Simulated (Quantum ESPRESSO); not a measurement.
A run of Quantum ESPRESSO 7.5:

Contents of pw.in:

```
&CONTROL
  calculation = 'scf'
  prefix = 'pwscf'
  outdir = './tmp'
  pseudo_dir = './pseudo'
  tprnfor = .true.
  tstress = .true.
  disk_io = 'low'
/
&SYSTEM
  ibrav = 0
  A = 6.19238929
  nat = 6
  ntyp = 3
  ecutwfc = 55
  ecutrho = 440
  nbnd = 33
  input_dft = 'blyp'
  occupations = 'smearing'
  smearing = 'fd'
  degauss = 0.01469973
  vdw_corr = 'grimme-d3'
  dftd3_version = 3
/
&ELECTRONS
  conv_thr = 1.2d-09
  electron_maxstep = 120
  mixing_beta = 0.5
/
ATOMIC_SPECIES
Na    22.9898 na_pbe_v1.5.uspp.F.UPF
Y     88.9058 Y_pbe_v1.uspp.F.UPF
Cl    35.4500 cl_pbe_v1.4.uspp.F.UPF
CELL_PARAMETERS alat
   0.0000000000    0.7071067814    0.7071067814
   0.7071067814    0.0000000000    0.7071067814
   0.7071067814    0.7071067814    0.0000000000
ATOMIC_POSITIONS alat
Na     0.0000000000    0.0000000000    0.0000000000
Y      1.0606601721    1.0606601721    1.0606601721
Cl     0.5304729216    0.8837406412    0.8837406412
Cl     0.5304729216    0.5304729216    0.5304729216
Cl     0.8837406412    0.5304729216    0.8837406412
Cl     0.8837406412    0.8837406412    0.5304729216
K_POINTS automatic
5 5 5 0 0 0
```

nscf.in

```
&CONTROL
  calculation = 'nscf'
  prefix = 'pwscf'
  outdir = './tmp'
  pseudo_dir = './pseudo'
  disk_io = 'low'
/
&SYSTEM
  ibrav = 0
  A = 6.19238929
  nat = 6
  ntyp = 3
  ecutwfc = 55
  ecutrho = 440
  nbnd = 33
  input_dft = 'blyp'
  occupations = 'tetrahedra_opt'
  vdw_corr = 'grimme-d3'
  dftd3_version = 3
/
&ELECTRONS
  conv_thr = 1d-08
  electron_maxstep = 120
  mixing_beta = 0.5
/
ATOMIC_SPECIES
Na    22.9898 na_pbe_v1.5.uspp.F.UPF
Y     88.9058 Y_pbe_v1.uspp.F.UPF
Cl    35.4500 cl_pbe_v1.4.uspp.F.UPF
CELL_PARAMETERS alat
   0.0000000000    0.7071067814    0.7071067814
   0.7071067814    0.0000000000    0.7071067814
   0.7071067814    0.7071067814    0.0000000000
ATOMIC_POSITIONS alat
Na     0.0000000000    0.0000000000    0.0000000000
Y      1.0606601721    1.0606601721    1.0606601721
Cl     0.5304729216    0.8837406412    0.8837406412
Cl     0.5304729216    0.5304729216    0.5304729216
Cl     0.8837406412    0.5304729216    0.8837406412
Cl     0.8837406412    0.8837406412    0.5304729216
K_POINTS automatic
8 8 8 0 0 0
```

projwfc.in

```
&PROJWFC
  prefix = 'pwscf'
  outdir = './tmp'
  filpdos = 'p'
  Emin = -10
  Emax = 15
  DeltaE = 0.05
/
```

Potentials or basis: SSSP 1.3 efficiency PBE.

Command:

```console
$ OMP_NUM_THREADS=1 pw.x -in pw.in > pw.out
$ OMP_NUM_THREADS=1 pw.x -in nscf.in > nscf.out
$ OMP_NUM_THREADS=1 projwfc.x -in projwfc.in > projwfc.out
```

Hardware: 1 thread of Intel(R) Xeon(R) Platinum 8488C (Sapphire Rapids), with other jobs on the host.

Task: How long does it take, and how much memory?

Result: Run time: 3.8 min on 1 thread of Intel(R) Xeon(R) Platinum 8488C (Sapphire Rapids), on a shared host, peak memory 0.69 GiB. Counts: scf iterations 15, k pools 1, bands 33, k points 10, g dense 176847.
